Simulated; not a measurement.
# CoC: a trial structure relaxed, part 2 of 2

Where does CoC go from the start given, caesium chloride type (Pm-3m, No. 221)?

DFT PBE, scalar-relativistic, plane waves, PAW. Earlier steps stand in the parts before.

## 4. Full relaxation

Input file input.yaml:

```yaml
crystal:
  lattice:
    - [2.4895970296, 0.0, 0.0]
    - [0.0, 2.4895970296, 0.0]
    - [0.0, 0.0, 2.4895970296]
  atoms:
    - { symbol: Co, position: [0.0, 0.0, 0.0], spin: 0.85 }
    - { symbol: C, position: [0.5, 0.5, 0.5] }
basis:
  ecutwfc: 420
kpoints:
  mp_grid: { grid: [22, 22, 22] }
hamiltonian:
  xc: pbe
scf:
  occupations: { method: gaussian, width: 0.1 }
output:
  forces: true
  stress: true
  eigenvalues: true
  populations: true
magnetization:
  spin_polarized: true
relax:
  adjacent_minimum: "off"
  f_tol: 0.01
  max_steps: 80
  cell: { stress_tol: 0.05 }
```

Started as:

```sh
$ dft run input.yaml --threads 1 --pin off --max-ram 2560MiB --backend cpu --events-out ev --progress --plain --runs-dir out
```

Standard output, shortened:

```text
Warning: RAYON_NUM_THREADS=1 ignored (pool sized by the plan → 1); use --threads N
[...]
Pseudopotentials: kind: paw
Pseudopotential: Co, paw, valence charge 17, recommended cutoff 420 eV (normal), Co.paw
Pseudopotential: C, paw, valence charge 4, recommended cutoff 420 eV (normal), C.paw
Functional definition: PBE
[...]
Crystal: 2 atoms, lattice volume = 15.431 Å³
Basis set: ecut = 420 eV, 305 PW (Γ), exchange–correlation on 36×36×36 points (8 copies of the dense FFT grid, shifted against one another)
Bands: 15, of which v1, the nominal top of the filled ones, is band 11 counted from 1 (10 counted from 0)
Symmetry: 48 space group operations
Space group: Pm-3m (ITA 221), of the structure as read, at distance tolerance 2.5e-5 Å
Magnetic group: BNS 221.92 (UNI 1594), of the structure as read, at distance tolerance 2.5e-5 Å
k-points: 364 of 10648
[...]
Starting moments: Σ|m| = 0.85 μB on 1 of 2 sites
[...]
        0.000000       0.000000      -0.000654
  P = ⅓ Tr σ = -0.0007 GPa (-0.007 kbar)
--- Band table (eV; the first three rows and the last of 728) ---
  k-point 0 ↑: bands = ["-77.1070", "-40.3034", "-40.3034", "-40.3034", "2.6747", "14.3937", "14.3937", "17.6732", "17.6732", "17.6732", "19.6688", "19.6688", "19.6688", "29.4897", "34.0239"]
[...]
--- Relaxed structure (3 steps of the walk, 3 accepted, 1 SCFs on fresh bases) ---
  F+E_penalty+E_count = -5374.67860572 eV   max|allowed force component| = 6.574e-31 eV/Å   (the final SCF, on the basis selected at the relaxed cell)
  cell:  # Å, volume = 15.4361 Å³
    - [2.4898829370013056, 3.209883240645393e-35, 0.0]
    - [0.0, 2.4898829370013056, 0.0]
    - [0.0, 0.0, 2.4898829370013056]
  atoms:
    - { symbol: Co, position: [1.0072799944636144e-37, 1.2590999928303343e-37, 7.554599957084611e-38] }
    - { symbol: C, position: [0.5, 0.5, 0.5] }
--- Löwdin populations: 2 sites ---
  site symbol       q [e]    m [muB]
     0     Co     16.2407     0.7140
     1      C      4.6513     0.0885
  spilling = 0.005146 (of n_electrons = 21.000000)
```

Wall time 72 s (1 thread of Arm Neoverse V1, shared host); peak memory 0.44 GiB.

Step by step:

| step | energy from step 1 (eV/cell) | largest force component (eV/Å) | pressure (GPa) | volume (Å³) |
| --- | --- | --- | --- | --- |
| 1 | 0.0000 | 0.0000 | 0.10 | 15.43 |
| 2 | 0.0000 | 0.0000 | 0.05 | 15.43 |
| 3 | 0.0000 | 0.0000 | 0.00 | 15.44 |
| 4 | 0.0000 | 0.0000 | 0.00 | 15.44 |

Step 1 is the start. Step 4 repeats the geometry before it on a plane-wave basis chosen anew for that cell, so its energy need not be comparable with the rows above.

|  | before | after | change |
| --- | --- | --- | --- |
| a (Å) | 2.490 | 2.490 | 0.0 % |
| b (Å) | 2.490 | 2.490 | 0.0 % |
| c (Å) | 2.490 | 2.490 | 0.0 % |
| volume (Å³/atom) | 7.72 | 7.72 | 0.0 % |
| shortest distance (Å) | 2.156 | 2.156 | 0.0 % |
| space group (0.01 Å) | Pm-3m | Pm-3m | same |

The run keeps the 48 symmetry operations of the start, so it could not have lowered the symmetry.

By site:

```tsv
atom	moment in the atom's sphere (μB)	Löwdin electrons
Co1	0.74	16.24
C2	0.05	4.65
```

## 5. Results

What follows sums up all 2 parts. Changes of volume or cell count from the first structure of part 1.

Formation energies count from the elements, computed with the same settings in runs not shown here.

```
                          quantity                                                                      value
                              cell  a = 2.490 Å, b = 2.490 Å, c = 2.490 Å, α = 90.00°, β = 90.00°, γ = 90.00°
                       space group                                                            Pm-3m (No. 221)
                            volume                                                               7.72 Å³/atom
                   gap on the mesh                                                               none (metal)
formation energy from the elements                                                             +1.210 eV/atom
                    largest moment                                                                    0.74 μB
```

The space group stayed Pm-3m, and from the first guess the volume went from 9.04 to 7.72 Å³/atom. The formation energy of +1.21 eV/atom is positive, so the elements lie lower than this structure; another structure of the compound can lie lower.
